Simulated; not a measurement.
# Ca: which structure is lowest

Aim: relax 2 candidate structures of Ca by the same steps and rank them by energy.

Program: an electronic-structure code. Level of theory: DFT PBE, scalar-relativistic, plane waves, PAW. These are calculated values, not measurements.

### 1 The starting structure

Symmetry: C2/m, No. 12, monoclinic system. The conventional cell has a = 9.630 Å, b = 5.393 Å, c = 4.503 Å, α = 90.00°, β = 91.89°, γ = 90.00°. Ca (site symmetry m) has 6 Ca at 3.40 to 3.69 Å as nearest neighbours. Ca (site symmetry 2/m) has 6 Ca at 3.40 to 3.53 Å as nearest neighbours.

Cell or atoms stand a little off a more symmetric structure (R-3m at a tolerance of 0.3 Å), so results at this geometry aren't those of that ideal crystal.

Structure file:

```xyz
3
Lattice="4.8148 -2.6964 0.0000 4.8148 2.6964 0.0000 -0.1483 0.0000 4.5001" Properties=species:S:1:pos:R:3 pbc="T T T"
Ca    6.4095    0.0000    3.0376
Ca    3.0718    0.0000    1.4625
Ca    0.0000    0.0000    0.0000
```

This is candidate A: Te type (C2/m, No. 12).

### 2 Probe: one point at the start (candidate A)

The input, input.yaml:

```yaml
crystal:
  lattice:
    - [4.8147925694, -2.6964021021, 0.0]
    - [4.8147925694, 2.6964021021, 0.0]
    - [-0.1483407786, 0.0, 4.500087238]
  atoms:
    - { symbol: Ca, position: [0.676, 0.676, 0.675] }
    - { symbol: Ca, position: [0.324, 0.324, 0.325] }
    - { symbol: Ca, position: [0.0, 0.0, 0.0] }
basis:
  ecutwfc: 420
kpoints:
  mp_grid: { grid: [4, 4, 4] }
hamiltonian:
  xc: pbe
scf:
  occupations: { method: gaussian, width: 0.1 }
  lower_state_search: "off"
output:
  forces: true
  stress: true
  eigenvalues: true
```

The log of the run, shortened:

```text
Warning: RAYON_NUM_THREADS=1 ignored (pool sized by the plan → 1); use --threads N
[...]
Pseudopotentials: kind: paw
Pseudopotential: Ca, paw, valence charge 10, recommended cutoff 420 eV (normal), Ca.paw
Functional definition: PBE
[...]
Crystal: 3 atoms, lattice volume = 116.846 Å³
Basis set: ecut = 420 eV, 2287 PW (Γ), exchange–correlation on 80×80×64 points (8 copies of the dense FFT grid, shifted against one another)
Bands: 19, of which v1, the nominal top of the filled ones, is band 15 counted from 1 (14 counted from 0)
Symmetry: 4 space group operations
Space group: C2/m (ITA 12), of the structure as read, at distance tolerance 4.9e-5 Å
k-points: 24 of 64
[...]
SCF iter   1: F=—  HF=-5449.945209 eV  |F-HF|=—  |Δ(HF+E_count)|=         —  Δρ=1.74e-3  dr2=5.35e-3  ethr=1.77e-3  ⟨swp⟩=7.0  Hψ=2374  notcnv=0
[...]
SCF iter   6: F=-5449.946574 eV  HF=-5449.946574 eV  |F-HF|=2.57e-8  |Δ(HF+E_count)|=   7.11e-8  Δρ=5.70e-6  dr2=6.48e-8  ethr=3.33e-10  ⟨swp⟩=6.7  Hψ=2234  notcnv=0
[...]
SCF converged after 6 iterations
Free energy (F): -5449.946574 eV
[...]
E sigma→0 (E₀):  -5449.938670 eV
Entropy (-TS):   -0.015809 eV (-5.270 meV/atom)
Fermi energy:    5.439807 eV
[...]
--- Forces (eV/Å), atoms counted from 1 ---
  atom   1  Ca    -0.38050329    -0.00000000    -0.07847254
  atom   2  Ca     0.38050329     0.00000000     0.07847254
  atom   3  Ca    -0.00000000     0.00000000     0.00000000
[...]
--- Stress (GPa, compression-positive) ---
        3.860112      -0.000000       0.299019
       -0.000000       3.114903      -0.000000
        0.299018      -0.000000      -2.074766
  P = ⅓ Tr σ = 1.6334 GPa (16.334 kbar)
--- Band table (eV; the first three rows and the last of 24) ---
  k-point 0: bands = ["-36.4547", "-36.4101", "-36.4021", "-17.5555", "-17.5152", "-17.4974", "-17.4918", "-17.4011", "-17.3948", "-17.3350", "-17.3336", "-17.3277", "1.3962", "6.0189", "6.0300", "6.2407", "6.2594", "6.2990", "6.3160"]
[...]
```

Wall time 2.6 s (1 thread of an x86-64 CPU, shared host); peak memory 0.41 GiB.

From the probe: pressure 1.6 GPa, largest force 0.39 eV/Å, gap on this mesh none (metal). By this gap the next run takes a mesh of 10×10×10.

### 3 The relaxation (candidate A)

input.yaml: that of step 2 with these lines changed.

```diff
@@ -12,3 +12,3 @@
 kpoints:
-  mp_grid: { grid: [4, 4, 4] }
+  mp_grid: { grid: [10, 10, 10] }
 hamiltonian:
@@ -17,3 +17,2 @@
   occupations: { method: gaussian, width: 0.1 }
-  lower_state_search: "off"
 output:
@@ -22 +21,6 @@
   eigenvalues: true
+relax:
+  adjacent_minimum: "off"
+  f_tol: 0.01
+  max_steps: 80
+  cell: { stress_tol: 0.05 }
```

The log of the run:

```text
Warning: RAYON_NUM_THREADS=1 ignored (pool sized by the plan → 1); use --threads N
Engine: dft, x86_64-unknown-linux-gnu
Pseudopotentials: kind: paw
Pseudopotential: Ca, paw, valence charge 10, recommended cutoff 420 eV (normal), Ca.paw
Functional definition: PBE
  parameter kappa = 0.804
  parameter beta = 0.06672455060314922
  exchange = pbe_x(kappa = kappa, mu = beta*pi^2/3)
  correlation = pbe_c(beta = beta)
Crystal: 3 atoms, lattice volume = 116.846 Å³
Basis set: ecut = 420 eV, 2287 PW (Γ), exchange–correlation on 80×80×64 points (8 copies of the dense FFT grid, shifted against one another)
Bands: 19, of which v1, the nominal top of the filled ones, is band 15 counted from 1 (14 counted from 0)
Symmetry: 4 space group operations
Space group: C2/m (ITA 12), of the structure as read, at distance tolerance 4.9e-5 Å
k-points: 282 of 1000
Non-local potential: Ca, projectors of the file, l = 0: 3, l = 1: 2, l = 2: 2
PAW form: soft (Blöchl's): semilocal exchange-correlation on the pseudo side does not see the compensation charge
PAW one-centre angular grid: Ca, 110 points (default); XC on 64 Gauss nodes
Initial density: superposition of atomic densities (neutral atoms: chi_scale 0, normalization atom), corrected by the library's trained network
Initial wavefunctions: pseudopotential atomic-orbital guess
Functional: x = pbe(κ = 0.804, μ = 0.2195149727645171), c = pbe(β = 0.06672455060314922)
SCF iter   1: F=—  HF=-5449.968454 eV  |F-HF|=—  |Δ(HF+E_count)|=         —  Δρ=1.66e-3  dr2=5.29e-3  ethr=1.77e-3  ⟨swp⟩=6.6  Hψ=27463  notcnv=0
preconditioner: auto → Kerker (q_TF=auto, 2.175 Å⁻¹)  [metal: Δε(μ)=0.008 eV  Ē_g=2.177 eV  σ=0.100 eV  W_gap=0.04  n_scr=20 (ndim 8)  ℏωp=8.4 eV  f_vac=0.000  D(μ)=3.22/eV (n_scr^D=20)]
SCF iter   2: F=—  HF=-5449.969493 eV  |F-HF|=—  |Δ(HF+E_count)|=   1.04e-3  Δρ=1.05e-3  dr2=2.26e-3  ethr=1.76e-5  ⟨swp⟩=1.9  Hψ=8063  notcnv=0
SCF iter   3: F=—  HF=-5449.969460 eV  |F-HF|=—  |Δ(HF+E_count)|=   3.37e-5  Δρ=2.46e-4  dr2=1.53e-4  ethr=7.52e-6  ⟨swp⟩=1.9  Hψ=5719  notcnv=0
SCF iter   4: F=—  HF=-5449.969440 eV  |F-HF|=—  |Δ(HF+E_count)|=   1.95e-5  Δρ=5.97e-5  dr2=3.14e-6  ethr=5.10e-7  ⟨swp⟩=2.6  Hψ=7770  notcnv=0
SCF iter   5: F=—  HF=-5449.969445 eV  |F-HF|=—  |Δ(HF+E_count)|=   5.27e-6  Δρ=1.45e-5  dr2=2.69e-7  ethr=1.05e-8  ⟨swp⟩=3.0  Hψ=9608  notcnv=0
SCF iter   6: F=-5449.969445 eV  HF=-5449.969445 eV  |F-HF|=3.13e-9  |Δ(HF+E_count)|=   1.46e-7  Δρ=3.16e-6  dr2=1.77e-8  ethr=3.33e-10  ⟨swp⟩=6.4  Hψ=26226  notcnv=0
SCF 1 converged in 6 iterations: F = -5449.969445 eV  dr2 = 1.77e-8
relax step   1: F+E_penalty+E_count = -5449.96944544 eV  Δ(F+E_penalty+E_count) = +0.000e0 eV  max|allowed force component| = 3.893e-1 eV/Å  Δτ_max = 0.0000 Å  P = +1.680 GPa  Ω = 116.846 Å³  (6 SCF iters, dr2 threshold 1.00e-7 eV, accepted)
Crystal: 3 atoms, lattice volume = 119.484 Å³
Basis set: ecut = 420 eV, 2339 PW (Γ), exchange–correlation on 80×80×64 points (8 copies of the dense FFT grid, shifted against one another)
Initial density: handed on by an earlier stage of this run
Initial wavefunctions: those handed on with the density
iter 1 solved again at ethr=6.18e-5 eV; its pass at ethr=3.10e-3 eV (dr2=1.85e-2 eV) is discarded
SCF iter   1: F=—  HF=-5450.251089 eV  |F-HF|=—  |Δ(HF+E_count)|=         —  Δρ=2.41e-3  dr2=1.86e-2  ethr=6.18e-5  ⟨swp⟩=1.6  Hψ=40778  notcnv=0
preconditioner: auto → Kerker (q_TF=auto, 2.167 Å⁻¹)  [metal: Δε(μ)=0.003 eV  Ē_g=2.158 eV  σ=0.100 eV  W_gap=0.02  n_scr=20 (ndim 8)  ℏωp=8.3 eV  f_vac=0.000  D(μ)=3.47/eV (n_scr^D=26)]
SCF iter   2: F=—  HF=-5450.249567 eV  |F-HF|=—  |Δ(HF+E_count)|=   1.52e-3  Δρ=1.56e-3  dr2=7.65e-3  ethr=6.18e-5  ⟨swp⟩=1.0  Hψ=5360  notcnv=0
SCF iter   3: F=—  HF=-5450.248684 eV  |F-HF|=—  |Δ(HF+E_count)|=   8.84e-4  Δρ=2.56e-4  dr2=1.26e-4  ethr=2.55e-5  ⟨swp⟩=2.0  Hψ=6208  notcnv=0
SCF iter   4: F=—  HF=-5450.248675 eV  |F-HF|=—  |Δ(HF+E_count)|=   9.17e-6  Δρ=7.79e-5  dr2=1.49e-5  ethr=4.20e-7  ⟨swp⟩=2.2  Hψ=8890  notcnv=0
SCF iter   5: F=—  HF=-5450.248672 eV  |F-HF|=—  |Δ(HF+E_count)|=   2.77e-6  Δρ=1.46e-5  dr2=4.14e-7  ethr=4.95e-8  ⟨swp⟩=2.4  Hψ=8827  notcnv=0
SCF iter   6: F=-5450.248672 eV  HF=-5450.248672 eV  |F-HF|=1.28e-9  |Δ(HF+E_count)|=   2.91e-8  Δρ=2.72e-6  dr2=8.76e-9  ethr=1.00e-9  ⟨swp⟩=6.1  Hψ=26030  notcnv=0
SCF 2 converged in 6 iterations: F = -5450.248672 eV  dr2 = 8.76e-9
relax step   2: F+E_penalty+E_count = -5450.24867184 eV  Δ(F+E_penalty+E_count) = -2.792e-1 eV  max|allowed force component| = 7.616e-2 eV/Å  Δτ_max = 0.0731 Å  P = +1.162 GPa  Ω = 119.484 Å³  energy of the carried Pulay correction = -1.015e-4 eV  (6 SCF iters, dr2 threshold 3.00e-7 eV, accepted)
Crystal: 3 atoms, lattice volume = 122.358 Å³
Basis set: ecut = 420 eV, 2383 PW (Γ), exchange–correlation on 80×80×64 points (8 copies of the dense FFT grid, shifted against one another)
iter 1 solved again at ethr=2.04e-5 eV; its pass at ethr=3.10e-3 eV (dr2=6.13e-3 eV) is discarded
SCF iter   1: F=—  HF=-5450.437865 eV  |F-HF|=—  |Δ(HF+E_count)|=         —  Δρ=1.68e-3  dr2=6.20e-3  ethr=2.04e-5  ⟨swp⟩=2.1  Hψ=43361  notcnv=0
preconditioner: auto → Kerker (q_TF=auto, 2.158 Å⁻¹)  [metal: Δε(μ)=0.005 eV  Ē_g=2.155 eV  σ=0.100 eV  W_gap=0.03  n_scr=24 (ndim 8)  ℏωp=8.2 eV  f_vac=0.000  D(μ)=3.91/eV (n_scr^D=26)]
SCF iter   2: F=—  HF=-5450.438165 eV  |F-HF|=—  |Δ(HF+E_count)|=   3.00e-4  Δρ=1.15e-3  dr2=2.96e-3  ethr=2.04e-5  ⟨swp⟩=1.0  Hψ=5358  notcnv=0
SCF iter   3: F=—  HF=-5450.438455 eV  |F-HF|=—  |Δ(HF+E_count)|=   2.90e-4  Δρ=2.27e-4  dr2=1.26e-4  ethr=9.87e-6  ⟨swp⟩=2.0  Hψ=5931  notcnv=0
SCF iter   4: F=—  HF=-5450.438446 eV  |F-HF|=—  |Δ(HF+E_count)|=   8.77e-6  Δρ=4.11e-5  dr2=3.02e-6  ethr=4.21e-7  ⟨swp⟩=2.0  Hψ=6711  notcnv=0
SCF iter   5: F=-5450.438445 eV  HF=-5450.438445 eV  |F-HF|=6.15e-9  |Δ(HF+E_count)|=   6.76e-7  Δρ=1.02e-5  dr2=1.13e-7  ethr=1.00e-9  ⟨swp⟩=7.2  Hψ=30629  notcnv=0
SCF 3 converged in 5 iterations: F = -5450.438445 eV  dr2 = 1.13e-7
relax step   3: F+E_penalty+E_count = -5450.43844524 eV  Δ(F+E_penalty+E_count) = -1.898e-1 eV  max|allowed force component| = 1.536e-1 eV/Å  Δτ_max = 0.0238 Å  P = +0.652 GPa  Ω = 122.358 Å³  energy of the carried Pulay correction = -2.094e-4 eV  (5 SCF iters, dr2 threshold 3.00e-7 eV, accepted)
[... from here on, the SCF cycles and remarks between the steps are left out ...]
relax step   4: F+E_penalty+E_count = -5450.52756270 eV  Δ(F+E_penalty+E_count) = -8.912e-2 eV  max|allowed force component| = 1.123e-1 eV/Å  Δτ_max = 0.0723 Å  P = +0.437 GPa  Ω = 123.191 Å³  energy of the carried Pulay correction = -2.403e-4 eV  (5 SCF iters, dr2 threshold 3.00e-7 eV, accepted)
relax step   5: F+E_penalty+E_count = -5450.54185213 eV  Δ(F+E_penalty+E_count) = -1.429e-2 eV  max|allowed force component| = 2.906e-2 eV/Å  Δτ_max = 0.0527 Å  P = -0.122 GPa  Ω = 126.981 Å³  energy of the carried Pulay correction = -3.778e-4 eV  (6 SCF iters, dr2 threshold 3.00e-7 eV, accepted)
relax step   6: F+E_penalty+E_count = -5450.55138456 eV  Δ(F+E_penalty+E_count) = -9.532e-3 eV  max|allowed force component| = 6.974e-4 eV/Å  Δτ_max = 0.0137 Å  P = -0.107 GPa  Ω = 126.801 Å³  energy of the carried Pulay correction = -3.714e-4 eV  (5 SCF iters, dr2 threshold 1.98e-7 eV, accepted)
relax step   7: F+E_penalty+E_count = -5450.55797762 eV  Δ(F+E_penalty+E_count) = -6.593e-3 eV  max|allowed force component| = 7.204e-3 eV/Å  Δτ_max = 0.0057 Å  P = +0.095 GPa  Ω = 125.048 Å³  energy of the carried Pulay correction = -3.082e-4 eV  (5 SCF iters, dr2 threshold 8.10e-8 eV, accepted)
relax step   8: F+E_penalty+E_count = -5450.56125743 eV  Δ(F+E_penalty+E_count) = -3.280e-3 eV  max|allowed force component| = 1.450e-2 eV/Å  Δτ_max = 0.0151 Å  P = -0.070 GPa  Ω = 125.539 Å³  energy of the carried Pulay correction = -3.260e-4 eV  (5 SCF iters, dr2 threshold 1.02e-7 eV, accepted)
relax step   9: F+E_penalty+E_count = -5450.56131082 eV  Δ(F+E_penalty+E_count) = -5.339e-5 eV  max|allowed force component| = 1.397e-2 eV/Å  Δτ_max = 0.0221 Å  P = +0.035 GPa  Ω = 124.763 Å³  energy of the carried Pulay correction = -2.978e-4 eV  (5 SCF iters, dr2 threshold 2.37e-8 eV, accepted)
relax step  10: F+E_penalty+E_count = -5450.56156339 eV  Δ(F+E_penalty+E_count) = -2.526e-4 eV  max|allowed force component| = 1.176e-3 eV/Å  Δτ_max = 0.0118 Å  P = +0.002 GPa  Ω = 125.043 Å³  energy of the carried Pulay correction = -3.080e-4 eV  (5 SCF iters, dr2 threshold 1.22e-8 eV, accepted)
relax step  11: F+E_penalty+E_count = -5450.57795518 eV  Δ(F+E_penalty+E_count) = -1.639e-2 eV  max|allowed force component| = 1.179e-3 eV/Å  Δτ_max = 0.0000 Å  P = +0.203 GPa  Ω = 125.043 Å³  stress off target by 5.40e-1 GPa  SCF on the basis re-selected at this cell (its energy is not comparable with the rows above)  (6 SCF iters)
relax step  12: F+E_penalty+E_count = -5450.58863074 eV  Δ(F+E_penalty+E_count) = -1.068e-2 eV  max|allowed force component| = 3.265e-4 eV/Å  Δτ_max = 0.0013 Å  P = +0.095 GPa  Ω = 125.856 Å³  energy of the carried Pulay correction = -3.035e-5 eV  (4 SCF iters, dr2 threshold 3.00e-7 eV, accepted)
relax step  13: F+E_penalty+E_count = -5450.59042029 eV  Δ(F+E_penalty+E_count) = -1.790e-3 eV  max|allowed force component| = 2.438e-2 eV/Å  Δτ_max = 0.0109 Å  P = +0.046 GPa  Ω = 126.228 Å³  energy of the carried Pulay correction = -4.321e-5 eV  (5 SCF iters, dr2 threshold 1.98e-7 eV, accepted)
relax step  14: F+E_penalty+E_count = -5450.59152026 eV  Δ(F+E_penalty+E_count) = -1.100e-3 eV  max|allowed force component| = 6.825e-4 eV/Å  Δτ_max = 0.0105 Å  P = +0.012 GPa  Ω = 126.471 Å³  energy of the carried Pulay correction = -5.328e-5 eV  (5 SCF iters, dr2 threshold 3.72e-8 eV, accepted)
relax step  15: F+E_penalty+E_count = -5450.59134621 eV  Δ(F+E_penalty+E_count) = +1.741e-4 eV  max|allowed force component| = 2.357e-2 eV/Å  Δτ_max = 0.0068 Å  P = -0.005 GPa  Ω = 126.595 Å³  energy of the carried Pulay correction = -5.865e-5 eV  (7 SCF iters, rejected (line search))
relax step  16: F+E_penalty+E_count = -5450.59162160 eV  Δ(F+E_penalty+E_count) = -1.013e-4 eV  max|allowed force component| = 5.569e-3 eV/Å  Δτ_max = 0.0018 Å  P = -0.001 GPa  Ω = 126.563 Å³  energy of the carried Pulay correction = -5.715e-5 eV  (8 SCF iters, accepted)
Basis set: ecut = 420 eV, 2501 PW (Γ), exchange–correlation on 96×96×54 points (8 copies of the dense FFT grid, shifted against one another)
iter 1 solved again at ethr=1.74e-7 eV; its pass at ethr=3.10e-3 eV (dr2=5.23e-5 eV) is discarded
SCF iter   1: F=—  HF=-5450.591690 eV  |F-HF|=—  |Δ(HF+E_count)|=         —  Δρ=3.81e-5  dr2=1.88e-7  ethr=1.74e-7  ⟨swp⟩=3.2  Hψ=41302  notcnv=0
preconditioner: auto → Kerker (q_TF=auto, 2.146 Å⁻¹)  [metal: Δε(μ)=0.006 eV  Ē_g=2.144 eV  σ=0.100 eV  W_gap=0.03  n_scr=20 (ndim 8)  ℏωp=8.1 eV  f_vac=0.000  D(μ)=4.06/eV (n_scr^D=34)]
SCF iter   2: F=—  HF=-5450.591693 eV  |F-HF|=—  |Δ(HF+E_count)|=   2.52e-6  Δρ=2.00e-5  dr2=5.31e-8  ethr=6.26e-10  ⟨swp⟩=2.0  Hψ=8953  notcnv=0
SCF iter   3: F=—  HF=-5450.591693 eV  |F-HF|=—  |Δ(HF+E_count)|=   2.71e-7  Δρ=9.09e-7  dr2=6.28e-10  ethr=1.77e-10  ⟨swp⟩=2.1  Hψ=9620  notcnv=0
SCF iter   4: F=—  HF=-5450.591693 eV  |F-HF|=—  |Δ(HF+E_count)|=  1.53e-10  Δρ=3.31e-7  dr2=1.08e-10  ethr=2.09e-12  ⟨swp⟩=2.8  Hψ=9752  notcnv=0
SCF iter   5: F=-5450.591693 eV  HF=-5450.591693 eV  |F-HF|=0.00e0  |Δ(HF+E_count)|=  1.73e-11  Δρ=6.97e-8  dr2=6.21e-12  ethr=1.00e-12  ⟨swp⟩=5.8  Hψ=23859  notcnv=0
SCF 17 converged in 5 iterations: F = -5450.591693 eV  dr2 = 6.21e-12
relax step  17: F+E_penalty+E_count = -5450.59169315 eV  Δ(F+E_penalty+E_count) = -7.154e-5 eV  max|allowed force component| = 5.567e-3 eV/Å  Δτ_max = 0.0000 Å  P = -0.001 GPa  Ω = 126.563 Å³  stress off target by 3.50e-3 GPa  SCF on the basis re-selected at this cell (its energy is not comparable with the rows above)  (5 SCF iters)
basis re-selected at this cell: Δ(F+E_penalty+E_count) = -7.154e-5 eV, ΔP = -0.000 GPa vs the last step (what re-selecting the basis moved, of the pressure what is left beyond the Pulay correction that the steps carried, after the strain that the cell walked since its last selection, with what the two solves' SCF thresholds leave and, on support functions, any second-order correction that the steps lacked; it is no measure of the basis error at this ecutwfc). The dense FFT grid was sized anew with the basis: this SCF ran on 48×48×27 points, the steps before it on 45×45×27, so part of this shift can come from that change (see relax.cell in the input reference). This SCF's stress stands 3.50e-3 GPa from its target on what of the cell is left free (relax.cell.stress_tol is 5.00e-2 GPa) and its largest allowed force component is 5.57e-3 eV/Å (relax.f_tol is 1.00e-2 eV/Å): within both
SCF converged after 5 iterations
Free energy (F): -5450.591693 eV
Harris-Foulkes:  -5450.591693 eV  (|F-HF|=0.00e0)
Internal energy: -5450.571392 eV  (E = F + TS)
E sigma→0 (E₀):  -5450.581543 eV
Entropy (-TS):   -0.020301 eV (-6.767 meV/atom)
Fermi energy:    4.949945 eV
--- Per-component energies (eV) ---
  E_band       = -525.823774
  E_kinetic    = 826.475733
  E_local      = -2545.372431  (includes V_loc(G=0)·N_el)
  E_nonlocal   = 190.952288
  E_hartree    = 851.815126
  E_xc         = -407.656373
  E_vxc        = -508.114516  (∫ρ·V_xc dr)
  E_paw        = -2574.721769  (= ΣΔE_a)
  E_vpaw       = -193.395137  (= ΣTr[D̂ρ^β])
  E_aug_tail   = -0.000018  (compensation charges beyond the density's cutoff)
  E_ewald      = -1792.063949
  E_smearing   = -0.020301  (= −TS)
  E_closure    = 0.000000  (closes the sum)
  Σ components = -5450.591693   (vs F -5450.591693, Δ=0.00e0)
--- Forces (eV/Å), atoms counted from 1 ---
  atom   1  Ca     0.00556685     0.00000000    -0.00074599
  atom   2  Ca    -0.00556685    -0.00000000     0.00074599
  atom   3  Ca     0.00000000     0.00000000     0.00000000
  max |Σ_I F_I| component: 8.67e-19 eV/Å
--- Stress (GPa, compression-positive) ---
       -0.003453      -0.000000      -0.000321
       -0.000000       0.002625       0.000000
       -0.000321       0.000000      -0.001346
  P = ⅓ Tr σ = -0.0007 GPa (-0.007 kbar)
--- Band table (eV; the first three rows and the last of 282) ---
  k-point 0: bands = ["-37.0859", "-37.0694", "-37.0688", "-18.0951", "-18.0942", "-18.0937", "-18.0935", "-18.0350", "-18.0346", "-18.0020", "-18.0018", "-18.0018", "0.9234", "4.7550", "4.7552", "5.5090", "5.5130", "5.7362", "5.7371"]
  k-point 1: bands = ["-37.0850", "-37.0694", "-37.0684", "-18.0992", "-18.0974", "-18.0902", "-18.0850", "-18.0419", "-18.0365", "-18.0108", "-18.0045", "-18.0031", "1.0503", "4.5934", "4.9701", "5.4625", "5.7042", "5.7062", "5.7152"]
  k-point 2: bands = ["-37.0823", "-37.0691", "-37.0679", "-18.1058", "-18.0952", "-18.0889", "-18.0737", "-18.0520", "-18.0439", "-18.0340", "-18.0125", "-18.0070", "1.4227", "4.5195", "5.1154", "5.6036", "5.6484", "5.6554", "5.8822"]
  k-point 281: bands = ["-37.0716", "-37.0709", "-37.0678", "-18.1318", "-18.1055", "-18.1050", "-18.0577", "-18.0573", "-18.0533", "-18.0519", "-18.0328", "-18.0326", "3.6612", "3.6625", "4.4963", "5.5196", "5.8000", "5.8029", "5.9233"]
--- Relaxed structure (15 steps of the walk, 14 accepted, 2 SCFs on fresh bases) ---
  F+E_penalty+E_count = -5450.59169315 eV   max|allowed force component| = 5.567e-3 eV/Å   (the final SCF, on the basis selected at the relaxed cell)
  cell:  # Å, volume = 126.5633 Å³
    - [6.13506272738338, -2.7705127208723477, -0.6754106148623356]
    - [6.13506272738338, 2.7705127208723477, -0.6754106148623358]
    - [-0.8202817905785272, -1.5248578025137204e-16, 3.8133523348806215]
  atoms:
    - { symbol: Ca, position: [0.6665025704491732, 0.6665025704491729, 0.6668379917103906] }
    - { symbol: Ca, position: [0.33349742955082706, 0.33349742955082706, 0.33316200828960957] }
    - { symbol: Ca, position: [-1.979434087828937e-21, -1.979434087828675e-21, -1.284955442143667e-19] }
```

Wall time 10 min (1 thread of an x86-64 CPU, shared host); peak memory 0.82 GiB.

The steps of the relaxation:

| step | energy from step 1 (eV/cell) | largest force component (eV/Å) | pressure (GPa) | volume (Å³) |
| --- | --- | --- | --- | --- |
| 1 | 0.0000 | 0.3893 | 1.68 | 116.85 |
| 2 | -0.2792 | 0.0762 | 1.16 | 119.48 |
| 3 | -0.4690 | 0.1536 | 0.65 | 122.36 |
| 4 | -0.5581 | 0.1123 | 0.44 | 123.19 |
| 5 | -0.5724 | 0.0291 | -0.12 | 126.98 |
| 6 | -0.5819 | 0.0007 | -0.11 | 126.80 |
| 7 | -0.5885 | 0.0072 | 0.10 | 125.05 |
| 8 | -0.5918 | 0.0145 | -0.07 | 125.54 |
| 9 | -0.5919 | 0.0140 | 0.04 | 124.76 |
| 10 | -0.5921 | 0.0012 | 0.00 | 125.04 |
| 11 | -0.6085 | 0.0012 | 0.20 | 125.04 |
| 12 | -0.6192 | 0.0003 | 0.09 | 125.86 |
| 13 | -0.6210 | 0.0244 | 0.05 | 126.23 |
| 14 | -0.6221 | 0.0007 | 0.01 | 126.47 |
| 15 | -0.6219 | 0.0236 | 0.00 | 126.60 |
| 16 | -0.6222 | 0.0056 | 0.00 | 126.56 |
| 17 | -0.6222 | 0.0056 | 0.00 | 126.56 |

Step 1 is the start. Steps 11, 17 each repeat the geometry before them on a plane-wave basis chosen anew, so the energy can jump there without any move.

Lengths and angles in the start's conventional setting:

|  | before | after | change |
| --- | --- | --- | --- |
| a (Å) | 9.630 | 12.344 | +28.2 % |
| b (Å) | 5.393 | 5.541 | +2.7 % |
| c (Å) | 4.503 | 3.901 | -13.4 % |
| β (°) | 91.89 | 108.42 | +18.0 % |
| volume (Å³/atom) | 38.95 | 42.19 | +8.3 % |
| shortest distance (Å) | 3.402 | 3.900 | +14.6 % |
| space group (0.01 Å) | C2/m | I4/mmm | changed |

The run keeps the 4 symmetry operations of the start, so it could not have lowered the symmetry.

(Continued in part 2 of 2.)
